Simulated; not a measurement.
# InPt2: one candidate of a structure search

Aim: relax a trial structure of InPt2 and see where it ends.

Computed with an electronic-structure code (DFT PBE, scalar-relativistic, plane waves, PAW, unless a step's input says otherwise).

## (1) The structure to begin with

The structure is cubic, space group Fm-3m (No. 225). Conventional cell: a = 6.023 Å, b = 6.023 Å, c = 6.023 Å, α = 90.00°, β = 90.00°, γ = 90.00°. Around In (site symmetry m-3m) lie 8 Pt at 2.61 Å. Pt (site symmetry -43m) has 4 In at 2.61 Å in its first shell of neighbours.

Structure file:

```
CELL_PARAMETERS angstrom
0.00000 3.01142 3.01142
3.01142 0.00000 3.01142
3.01142 3.01142 0.00000
ATOMIC_POSITIONS crystal
In 0.00000 0.00000 0.00000
Pt 0.25000 0.25000 0.25000
Pt 0.75000 0.75000 0.75000
```

Recipe of the guess: species swapped into a database cell of CeH2 (Fm-3m, No. 225), with In on the Ce sites and Pt on the H sites. Lengths come from tabulated atomic sizes and are only a guess.

## (2) Probe: one point on a coarse mesh

Contents of input.yaml:

```yaml
crystal:
  lattice:
    - [0.0, 3.01142412, 3.01142412]
    - [3.01142412, 0.0, 3.01142412]
    - [3.01142412, 3.01142412, 0.0]
  atoms:
    - { symbol: In, position: [0.0, 0.0, 0.0] }
    - { symbol: Pt, position: [0.25, 0.25, 0.25] }
    - { symbol: Pt, position: [0.75, 0.75, 0.75] }
basis:
  ecutwfc: 420
kpoints:
  mp_grid: { grid: [6, 6, 6] }
hamiltonian:
  xc: pbe
scf:
  occupations: { method: gaussian, width: 0.1 }
  lower_state_search: "off"
output:
  forces: true
  stress: true
  eigenvalues: true
```

Command:

```sh
$ dft run input.yaml --threads 1 --pin off --max-ram 2560MiB --backend cpu --events-out ev --progress --plain --runs-dir out
```

Log, shortened:

```text
Warning: RAYON_NUM_THREADS=1 ignored (pool sized by the plan → 1); use --threads N
[...]
Pseudopotentials: kind: paw
Pseudopotential: In, paw, valence charge 13, recommended cutoff 420 eV (normal), In.paw
Pseudopotential: Pt, paw, valence charge 18, recommended cutoff 420 eV (normal), Pt.paw
Functional definition: PBE
[...]
Crystal: 3 atoms, lattice volume = 54.619 Å³
Basis set: ecut = 420 eV, 1067 PW (Γ), exchange–correlation on 60×60×60 points (8 copies of the dense FFT grid, shifted against one another)
Bands: 30, of which v1, the nominal top of the filled ones, is band 25 counted from 1 (24 counted from 0)
Symmetry: 48 space group operations
Space group: Fm-3m (ITA 225), of the structure as read, at distance tolerance 3.8e-5 Å
k-points: 16 of 216
[...]
SCF iter   1: F=—  HF=-30643.979300 eV  |F-HF|=—  |Δ(HF+E_count)|=         —  Δρ=4.94e-3  dr2=1.22e-2  ethr=1.77e-3  ⟨swp⟩=6.1  Hψ=1817  notcnv=0
[...]
SCF iter   6: F=-30643.978630 eV  HF=-30643.978630 eV  |F-HF|=8.05e-9  |Δ(HF+E_count)|=   6.79e-8  Δρ=6.31e-6  dr2=1.56e-8  ethr=2.04e-10  ⟨swp⟩=8.2  Hψ=2038  notcnv=0
[...]
SCF converged after 6 iterations
Free energy (F): -30643.978630 eV
[...]
E sigma→0 (E₀):  -30643.971930 eV
Entropy (-TS):   -0.013401 eV (-4.467 meV/atom)
Fermi energy:    16.900407 eV
[...]
--- Forces (eV/Å), atoms counted from 1 ---
  atom   1  In     0.00000000    -0.00000000     0.00000000
  atom   2  Pt     0.00000000     0.00000000    -0.00000000
  atom   3  Pt     0.00000000     0.00000000     0.00000000
[...]
--- Stress (GPa, compression-positive) ---
       14.888395      -0.000000       0.000000
       -0.000000      14.888395       0.000000
       -0.000000       0.000000      14.888395
  P = ⅓ Tr σ = 14.8884 GPa (148.884 kbar)
--- Band table (eV; the first three rows and the last of 16) ---
[...]
```

Wall time 3 s (1 thread of AMD EPYC, shared host); peak memory 0.38 GiB.

From the probe: pressure 14.9 GPa, largest force 0.00 eV/Å, gap on this mesh none (metal). A cheap, loose relaxation comes first.

## (3) Rough relaxation on the coarse mesh

Changes to input.yaml since step 2:

```diff
@@ -22 +22,6 @@
   eigenvalues: true
+relax:
+  adjacent_minimum: "off"
+  f_tol: 0.04
+  max_steps: 70
+  cell: { stress_tol: 0.4 }
```

Command:

```sh
$ dft run input.yaml --threads 1 --pin off --max-ram 2560MiB --backend cpu --events-out ev --progress --plain --runs-dir out
```

Log:

```text
Warning: RAYON_NUM_THREADS=1 ignored (pool sized by the plan → 1); use --threads N
Engine: dft, x86_64-unknown-linux-gnu
[... 4 set-up lines as earlier in the session ...]
  parameter kappa = 0.804
  parameter beta = 0.06672455060314922
  exchange = pbe_x(kappa = kappa, mu = beta*pi^2/3)
  correlation = pbe_c(beta = beta)
Crystal: 3 atoms, lattice volume = 54.619 Å³
Basis set: ecut = 420 eV, 1067 PW (Γ), exchange–correlation on 60×60×60 points (8 copies of the dense FFT grid, shifted against one another)
Bands: 30, of which v1, the nominal top of the filled ones, is band 25 counted from 1 (24 counted from 0)
[... 2 set-up lines as earlier in the session ...]
k-points: 16 of 216
Non-local potential: In, projectors of the file, l = 0: 2, l = 1: 2, l = 2: 2, l = 3: 2
Non-local potential: Pt, projectors of the file, l = 0: 3, l = 1: 2, l = 2: 2, l = 3: 1
PAW form: soft (Blöchl's): semilocal exchange-correlation on the pseudo side does not see the compensation charge
PAW one-centre angular grid: In, 590 points (default); XC on 64 Gauss nodes
PAW one-centre angular grid: Pt, 590 points (default); XC on 64 Gauss nodes
Initial density: superposition of atomic densities (neutral atoms: chi_scale 0, normalization atom), corrected by the library's trained network
Initial wavefunctions: pseudopotential atomic-orbital guess
Functional: x = pbe(κ = 0.804, μ = 0.2195149727645171), c = pbe(β = 0.06672455060314922)
SCF iter   1: F=—  HF=-30643.979302 eV  |F-HF|=—  |Δ(HF+E_count)|=         —  Δρ=4.94e-3  dr2=1.22e-2  ethr=1.77e-3  ⟨swp⟩=6.1  Hψ=1817  notcnv=0
preconditioner: auto → LDOS  [metal: Δε(μ)=0.046 eV  Ē_g=12.194 eV  σ=0.100 eV  W_gap=0.26  n_scr=14 (ndim 8)  ℏωp=28.9 eV  f_vac=0.026  D(μ)=2.43/eV (n_scr^D=14)  β→1.0]
SCF iter   2: F=—  HF=-30643.979351 eV  |F-HF|=—  |Δ(HF+E_count)|=   4.83e-5  Δρ=2.89e-3  dr2=3.84e-3  ethr=2.49e-5  ⟨swp⟩=2.0  Hψ=818  notcnv=0  defer=2
SCF iter   3: F=—  HF=-30643.978657 eV  |F-HF|=—  |Δ(HF+E_count)|=   6.93e-4  Δρ=5.70e-4  dr2=2.15e-4  ethr=7.83e-6  ⟨swp⟩=3.0  Hψ=868  notcnv=0  defer=2
SCF iter   4: F=—  HF=-30643.978623 eV  |F-HF|=—  |Δ(HF+E_count)|=   3.47e-5  Δρ=9.24e-5  dr2=7.47e-6  ethr=4.39e-7  ⟨swp⟩=2.1  Hψ=605  notcnv=0  defer=2
SCF iter   5: F=—  HF=-30643.978630 eV  |F-HF|=—  |Δ(HF+E_count)|=   7.85e-6  Δρ=2.97e-5  dr2=4.39e-7  ethr=1.52e-8  ⟨swp⟩=2.1  Hψ=685  notcnv=0  defer=2
SCF iter   6: F=-30643.978630 eV  HF=-30643.978630 eV  |F-HF|=8.06e-9  |Δ(HF+E_count)|=   6.80e-8  Δρ=6.31e-6  dr2=1.56e-8  ethr=2.04e-10  ⟨swp⟩=8.2  Hψ=2038  notcnv=0
SCF 1 converged in 6 iterations: F = -30643.978630 eV  dr2 = 1.56e-8
relax step   1: F+E_penalty+E_count = -30643.97863039 eV  Δ(F+E_penalty+E_count) = +0.000e0 eV  max|allowed force component| = 4.240e-18 eV/Å  Δτ_max = 0.0000 Å  P = +14.888 GPa  Ω = 54.619 Å³  (6 SCF iters, dr2 threshold 1.00e-7 eV, accepted)
Crystal: 3 atoms, lattice volume = 63.003 Å³
Basis set: ecut = 420 eV, 1243 PW (Γ), exchange–correlation on 60×60×60 points (8 copies of the dense FFT grid, shifted against one another)
Initial density: handed on by an earlier stage of this run
Initial wavefunctions: those handed on with the density
iter 1 solved again at ethr=4.03e-4 eV; its pass at ethr=3.10e-3 eV (dr2=1.98e-1 eV) is discarded
SCF iter   1: F=—  HF=-30644.171963 eV  |F-HF|=—  |Δ(HF+E_count)|=         —  Δρ=1.55e-2  dr2=1.99e-1  ethr=4.03e-4  ⟨swp⟩=1.0  Hψ=2671  notcnv=0
preconditioner: auto → LDOS  [insulator: Δε(μ)=0.304 eV  Ē_g=11.124 eV  σ=0.100 eV  W_gap=0.62  n_scr=14 (ndim 8)  ℏωp=26.9 eV  f_vac=0.041  D(μ)=2.17/eV (n_scr^D=14)  ε∞_Penn≈6.8  β→1.0]
SCF iter   2: F=—  HF=-30644.140515 eV  |F-HF|=—  |Δ(HF+E_count)|=   3.14e-2  Δρ=1.04e-2  dr2=6.08e-2  ethr=4.03e-4  ⟨swp⟩=2.0  Hψ=747  notcnv=0
SCF iter   3: F=—  HF=-30644.129863 eV  |F-HF|=—  |Δ(HF+E_count)|=   1.07e-2  Δρ=1.75e-3  dr2=2.43e-3  ethr=1.24e-4  ⟨swp⟩=2.0  Hψ=808  notcnv=0  defer=9
SCF iter   4: F=—  HF=-30644.129428 eV  |F-HF|=—  |Δ(HF+E_count)|=   4.34e-4  Δρ=2.87e-4  dr2=5.37e-5  ethr=4.96e-6  ⟨swp⟩=2.1  Hψ=624  notcnv=0  defer=9
SCF iter   5: F=—  HF=-30644.129432 eV  |F-HF|=—  |Δ(HF+E_count)|=   3.74e-6  Δρ=7.71e-5  dr2=2.49e-6  ethr=1.10e-7  ⟨swp⟩=2.0  Hψ=717  notcnv=0  defer=9
SCF iter   6: F=-30644.129432 eV  HF=-30644.129432 eV  |F-HF|=3.32e-8  |Δ(HF+E_count)|=   6.71e-8  Δρ=8.55e-6  dr2=2.47e-8  ethr=6.12e-10  ⟨swp⟩=8.7  Hψ=2218  notcnv=0
SCF 2 converged in 6 iterations: F = -30644.129432 eV  dr2 = 2.47e-8
relax step   2: F+E_penalty+E_count = -30644.12943219 eV  Δ(F+E_penalty+E_count) = -1.508e-1 eV  max|allowed force component| = 2.583e-17 eV/Å  Δτ_max = 0.0000 Å  P = -5.995 GPa  Ω = 63.003 Å³  energy of the carried Pulay correction = -4.969e-3 eV  (6 SCF iters, dr2 threshold 3.00e-7 eV, accepted)
Crystal: 3 atoms, lattice volume = 60.345 Å³
iter 1 solved again at ethr=3.46e-5 eV; its pass at ethr=3.10e-3 eV (dr2=1.70e-2 eV) is discarded
SCF iter   1: F=—  HF=-30644.195909 eV  |F-HF|=—  |Δ(HF+E_count)|=         —  Δρ=4.77e-3  dr2=1.73e-2  ethr=3.46e-5  ⟨swp⟩=1.0  Hψ=2261  notcnv=0
preconditioner: auto → LDOS  [metal: Δε(μ)=0.033 eV  Ē_g=11.436 eV  σ=0.100 eV  W_gap=0.19  n_scr=14 (ndim 8)  ℏωp=27.5 eV  f_vac=0.033  D(μ)=2.23/eV (n_scr^D=14)  β→1.0]
SCF iter   2: F=—  HF=-30644.193803 eV  |F-HF|=—  |Δ(HF+E_count)|=   2.11e-3  Δρ=3.41e-3  dr2=7.49e-3  ethr=3.46e-5  ⟨swp⟩=2.0  Hψ=659  notcnv=0
SCF iter   3: F=—  HF=-30644.192285 eV  |F-HF|=—  |Δ(HF+E_count)|=   1.52e-3  Δρ=4.30e-4  dr2=1.36e-4  ethr=1.53e-5  ⟨swp⟩=2.0  Hψ=643  notcnv=0
SCF iter   4: F=—  HF=-30644.192268 eV  |F-HF|=—  |Δ(HF+E_count)|=   1.70e-5  Δρ=6.12e-5  dr2=1.50e-6  ethr=2.77e-7  ⟨swp⟩=2.0  Hψ=655  notcnv=0
SCF iter   5: F=-30644.192268 eV  HF=-30644.192268 eV  |F-HF|=3.05e-8  |Δ(HF+E_count)|=   6.12e-7  Δρ=1.60e-5  dr2=9.74e-8  ethr=6.12e-10  ⟨swp⟩=5.8  Hψ=2101  notcnv=0
SCF 3 converged in 5 iterations: F = -30644.192268 eV  dr2 = 9.74e-8
relax step   3: F+E_penalty+E_count = -30644.19226846 eV  Δ(F+E_penalty+E_count) = -6.284e-2 eV  max|allowed force component| = 2.409e-17 eV/Å  Δτ_max = 0.0000 Å  P = -1.180 GPa  Ω = 60.345 Å³  energy of the carried Pulay correction = -3.472e-3 eV  (5 SCF iters, dr2 threshold 3.00e-7 eV, accepted)
Crystal: 3 atoms, lattice volume = 59.805 Å³
Basis set: ecut = 420 eV, 1211 PW (Γ), exchange–correlation on 60×60×60 points (8 copies of the dense FFT grid, shifted against one another)
iter 1 solved again at ethr=1.19e-6 eV; its pass at ethr=3.10e-3 eV (dr2=5.82e-4 eV) is discarded
SCF iter   1: F=—  HF=-30644.194797 eV  |F-HF|=—  |Δ(HF+E_count)|=         —  Δρ=1.00e-3  dr2=7.48e-4  ethr=1.19e-6  ⟨swp⟩=2.0  Hψ=2206  notcnv=0
preconditioner: auto → LDOS  [metal: Δε(μ)=0.034 eV  Ē_g=11.494 eV  σ=0.100 eV  W_gap=0.19  n_scr=14 (ndim 8)  ℏωp=27.6 eV  f_vac=0.033  D(μ)=2.29/eV (n_scr^D=14)  β→1.0]
SCF iter   2: F=—  HF=-30644.194702 eV  |F-HF|=—  |Δ(HF+E_count)|=   9.50e-5  Δρ=6.95e-4  dr2=2.98e-4  ethr=1.19e-6  ⟨swp⟩=2.1  Hψ=685  notcnv=0
SCF iter   3: F=—  HF=-30644.194644 eV  |F-HF|=—  |Δ(HF+E_count)|=   5.83e-5  Δρ=9.78e-5  dr2=6.91e-6  ethr=6.09e-7  ⟨swp⟩=2.1  Hψ=665  notcnv=0
SCF iter   4: F=-30644.194642 eV  HF=-30644.194642 eV  |F-HF|=5.92e-9  |Δ(HF+E_count)|=   1.51e-6  Δρ=1.42e-5  dr2=9.02e-8  ethr=6.12e-10  ⟨swp⟩=3.8  Hψ=2172  notcnv=0
SCF 4 converged in 4 iterations: F = -30644.194642 eV  dr2 = 9.02e-8
relax step   4: F+E_penalty+E_count = -30644.19464207 eV  Δ(F+E_penalty+E_count) = -2.374e-3 eV  max|allowed force component| = 2.679e-17 eV/Å  Δτ_max = 0.0000 Å  P = -0.032 GPa  Ω = 59.805 Å³  energy of the carried Pulay correction = -3.159e-3 eV  (4 SCF iters, dr2 threshold 3.00e-7 eV, accepted)
Initial wavefunctions: pseudopotential atomic-orbital guess (no wavefunctions were taken with the density)
iter 1 solved again at ethr=5.77e-8 eV; its pass at ethr=3.10e-3 eV (dr2=2.83e-5 eV) is discarded
SCF iter   1: F=—  HF=-30644.196955 eV  |F-HF|=—  |Δ(HF+E_count)|=         —  Δρ=2.22e-4  dr2=4.79e-6  ethr=5.77e-8  ⟨swp⟩=4.0  Hψ=3290  notcnv=0
preconditioner: auto → LDOS  [metal: Δε(μ)=0.017 eV  Ē_g=11.510 eV  σ=0.100 eV  W_gap=0.10  n_scr=14 (ndim 8)  ℏωp=27.6 eV  f_vac=0.033  D(μ)=2.29/eV (n_scr^D=14)  β→1.0]
SCF iter   2: F=—  HF=-30644.197009 eV  |F-HF|=—  |Δ(HF+E_count)|=   5.39e-5  Δρ=6.45e-5  dr2=1.59e-6  ethr=9.77e-9  ⟨swp⟩=2.0  Hψ=871  notcnv=0
SCF iter   3: F=—  HF=-30644.197008 eV  |F-HF|=—  |Δ(HF+E_count)|=   7.01e-7  Δρ=1.79e-5  dr2=1.43e-7  ethr=3.24e-9  ⟨swp⟩=2.1  Hψ=765  notcnv=0
SCF iter   4: F=—  HF=-30644.197008 eV  |F-HF|=—  |Δ(HF+E_count)|=   6.75e-9  Δρ=2.69e-6  dr2=3.15e-9  ethr=2.92e-10  ⟨swp⟩=2.8  Hψ=871  notcnv=0
SCF iter   5: F=-30644.197008 eV  HF=-30644.197008 eV  |F-HF|=7.28e-12  |Δ(HF+E_count)|=   1.21e-9  Δρ=2.77e-7  dr2=3.35e-11  ethr=3.92e-12  ⟨swp⟩=4.1  Hψ=1578  notcnv=0
SCF 5 converged in 5 iterations: F = -30644.197008 eV  dr2 = 3.35e-11
relax step   5: F+E_penalty+E_count = -30644.19700827 eV  Δ(F+E_penalty+E_count) = -2.366e-3 eV  max|allowed force component| = 2.294e-17 eV/Å  Δτ_max = 0.0000 Å  P = -0.075 GPa  Ω = 59.805 Å³  stress off target by 7.49e-2 GPa  SCF on the basis re-selected at this cell (its energy is not comparable with the rows above)  (5 SCF iters)
basis re-selected at this cell: Δ(F+E_penalty+E_count) = -2.366e-3 eV, ΔP = -0.043 GPa vs the last step (what re-selecting the basis moved, of the pressure what is left beyond the Pulay correction that the steps carried, after the strain that the cell walked since its last selection, with what the two solves' SCF thresholds leave and, on support functions, any second-order correction that the steps lacked; it is no measure of the basis error at this ecutwfc). This SCF's stress stands 7.49e-2 GPa from its target on what of the cell is left free (relax.cell.stress_tol is 4.00e-1 GPa) and its largest allowed force component is 2.29e-17 eV/Å (relax.f_tol is 4.00e-2 eV/Å): within both
SCF converged after 5 iterations
Free energy (F): -30644.197008 eV
Harris-Foulkes:  -30644.197008 eV  (|F-HF|=7.28e-12)
Internal energy: -30644.185544 eV  (E = F + TS)
E sigma→0 (E₀):  -30644.191276 eV
Entropy (-TS):   -0.011464 eV (-3.821 meV/atom)
Fermi energy:    14.940550 eV
--- Per-component energies (eV) ---
  E_band       = -477.551325
  E_kinetic    = 1521.380431
  E_local      = -5014.935286  (includes V_loc(G=0)·N_el)
  E_nonlocal   = 769.778474
  E_hartree    = 1917.185952
  E_xc         = -738.094098
  E_vxc        = -703.955394  (∫ρ·V_xc dr)
  E_paw        = -23065.440199  (= ΣΔE_a)
  E_vpaw       = -884.192290  (= ΣTr[D̂ρ^β])
  E_aug_tail   = 0.000430  (compensation charges beyond the density's cutoff)
  E_ewald      = -6034.061249
  E_smearing   = -0.011464  (= −TS)
  E_closure    = -0.000000  (closes the sum)
  Σ components = -30644.197008   (vs F -30644.197008, Δ=0.00e0)
--- Forces (eV/Å), atoms counted from 1 ---
  atom   1  In    -0.00000000     0.00000000     0.00000000
  atom   2  Pt     0.00000000     0.00000000     0.00000000
  atom   3  Pt     0.00000000    -0.00000000    -0.00000000
  max |Σ_I F_I| component: 4.63e-18 eV/Å
--- Stress (GPa, compression-positive) ---
       -0.074895      -0.000000       0.000000
       -0.000000      -0.074895       0.000000
        0.000000       0.000000      -0.074895
  P = ⅓ Tr σ = -0.0749 GPa (-0.749 kbar)
--- Band table (eV; the first three rows and the last of 16) ---
  k-point 0: bands = ["-82.5065", "-82.5006", "-36.7886", "-36.7886", "-36.7886", "-36.7302", "-36.7302", "-36.7302", "1.2187", "1.2187", "1.2187", "1.3174", "1.3174", "6.1273", "10.9180", "10.9180", "10.9180", "11.4020", "11.4020", "14.0739", "14.0739", "14.0739", "14.9560", "14.9560", "20.6101", "20.7885", "20.7885", "20.7885", "21.3071", "22.3439"]
  k-point 1: bands = ["-82.5061", "-82.5009", "-36.7847", "-36.7847", "-36.7847", "-36.7345", "-36.7341", "-36.7341", "1.2064", "1.2177", "1.2177", "1.3238", "1.3238", "6.4835", "10.8911", "11.0596", "11.0596", "11.5659", "11.5659", "13.7864", "13.9182", "13.9182", "14.5361", "14.5361", "17.6565", "20.5143", "20.6915", "20.6915", "22.6290", "22.6290"]
  k-point 2: bands = ["-82.5050", "-82.5020", "-36.7743", "-36.7740", "-36.7740", "-36.7459", "-36.7449", "-36.7449", "1.1797", "1.2154", "1.2154", "1.3367", "1.3367", "7.4426", "10.7621", "11.4330", "11.4330", "12.0360", "12.0360", "13.2104", "13.4939", "13.4939", "13.6424", "13.6424", "14.7959", "20.3893", "20.5467", "20.5467", "22.8618", "22.8618"]
  k-point 15: bands = ["-82.5040", "-82.5030", "-36.7994", "-36.7956", "-36.7768", "-36.7425", "-36.7238", "-36.7209", "1.1524", "1.1976", "1.2225", "1.3284", "1.3702", "8.9143", "10.0726", "11.2145", "11.7982", "11.9856", "12.6647", "13.2440", "13.3236", "13.5003", "13.8565", "13.8846", "15.0538", "15.6951", "15.7875", "20.9532", "23.3892", "25.0153"]
--- Relaxed structure (4 steps of the walk, 4 accepted, 1 SCFs on fresh bases) ---
  F+E_penalty+E_count = -30644.19700827 eV   max|allowed force component| = 2.294e-17 eV/Å   (the final SCF, on the basis selected at the relaxed cell)
  cell:  # Å, volume = 59.8047 Å³
    - [6.878752111424813e-34, 3.1038577122725006, 3.1038577122725006]
    - [3.1038577122725006, 1.7069496443184462e-33, 3.1038577122725006]
    - [3.1038577122725006, 3.1038577122725006, -3.0572232197373543e-34]
  atoms:
    - { symbol: In, position: [-1.0466103650714224e-34, 3.7264936085622197e-35, 6.224701614302252e-35] }
    - { symbol: Pt, position: [0.24999999999999997, 0.24999999999999997, 0.24999999999999997] }
    - { symbol: Pt, position: [0.7499999999999998, 0.7499999999999998, 0.7499999999999998] }
```

It took 16 s on 1 thread of AMD EPYC, shared host; peak memory 0.4 GiB.

Relaxation path:

```
step  E - E(step 1) (eV/cell)  largest force component (eV/Å)  pressure (GPa)  volume (Å³)
   1                   0.0000                          0.0000           14.89        54.62
   2                  -0.1508                          0.0000           -5.99        63.00
   3                  -0.2136                          0.0000           -1.18        60.34
   4                  -0.2160                          0.0000           -0.03        59.80
   5                  -0.2184                          0.0000           -0.07        59.80
```

Step 1 is the start. Step 5 repeats the geometry before it on a plane-wave basis chosen anew for that cell, so its energy need not be comparable with the rows above.

Lengths and angles in the start's conventional setting:

|  | before | after | change |
| --- | --- | --- | --- |
| a (Å) | 6.023 | 6.208 | +3.1 % |
| b (Å) | 6.023 | 6.208 | +3.1 % |
| c (Å) | 6.023 | 6.208 | +3.1 % |
| volume (Å³/atom) | 18.21 | 19.93 | +9.5 % |
| shortest distance (Å) | 2.608 | 2.688 | +3.1 % |
| space group (0.01 Å) | Fm-3m | Fm-3m | same |

Forces and stress were held to the start's 48 operations: a distortion of lower symmetry was not tested.

(Continued in part 2 of 2.)
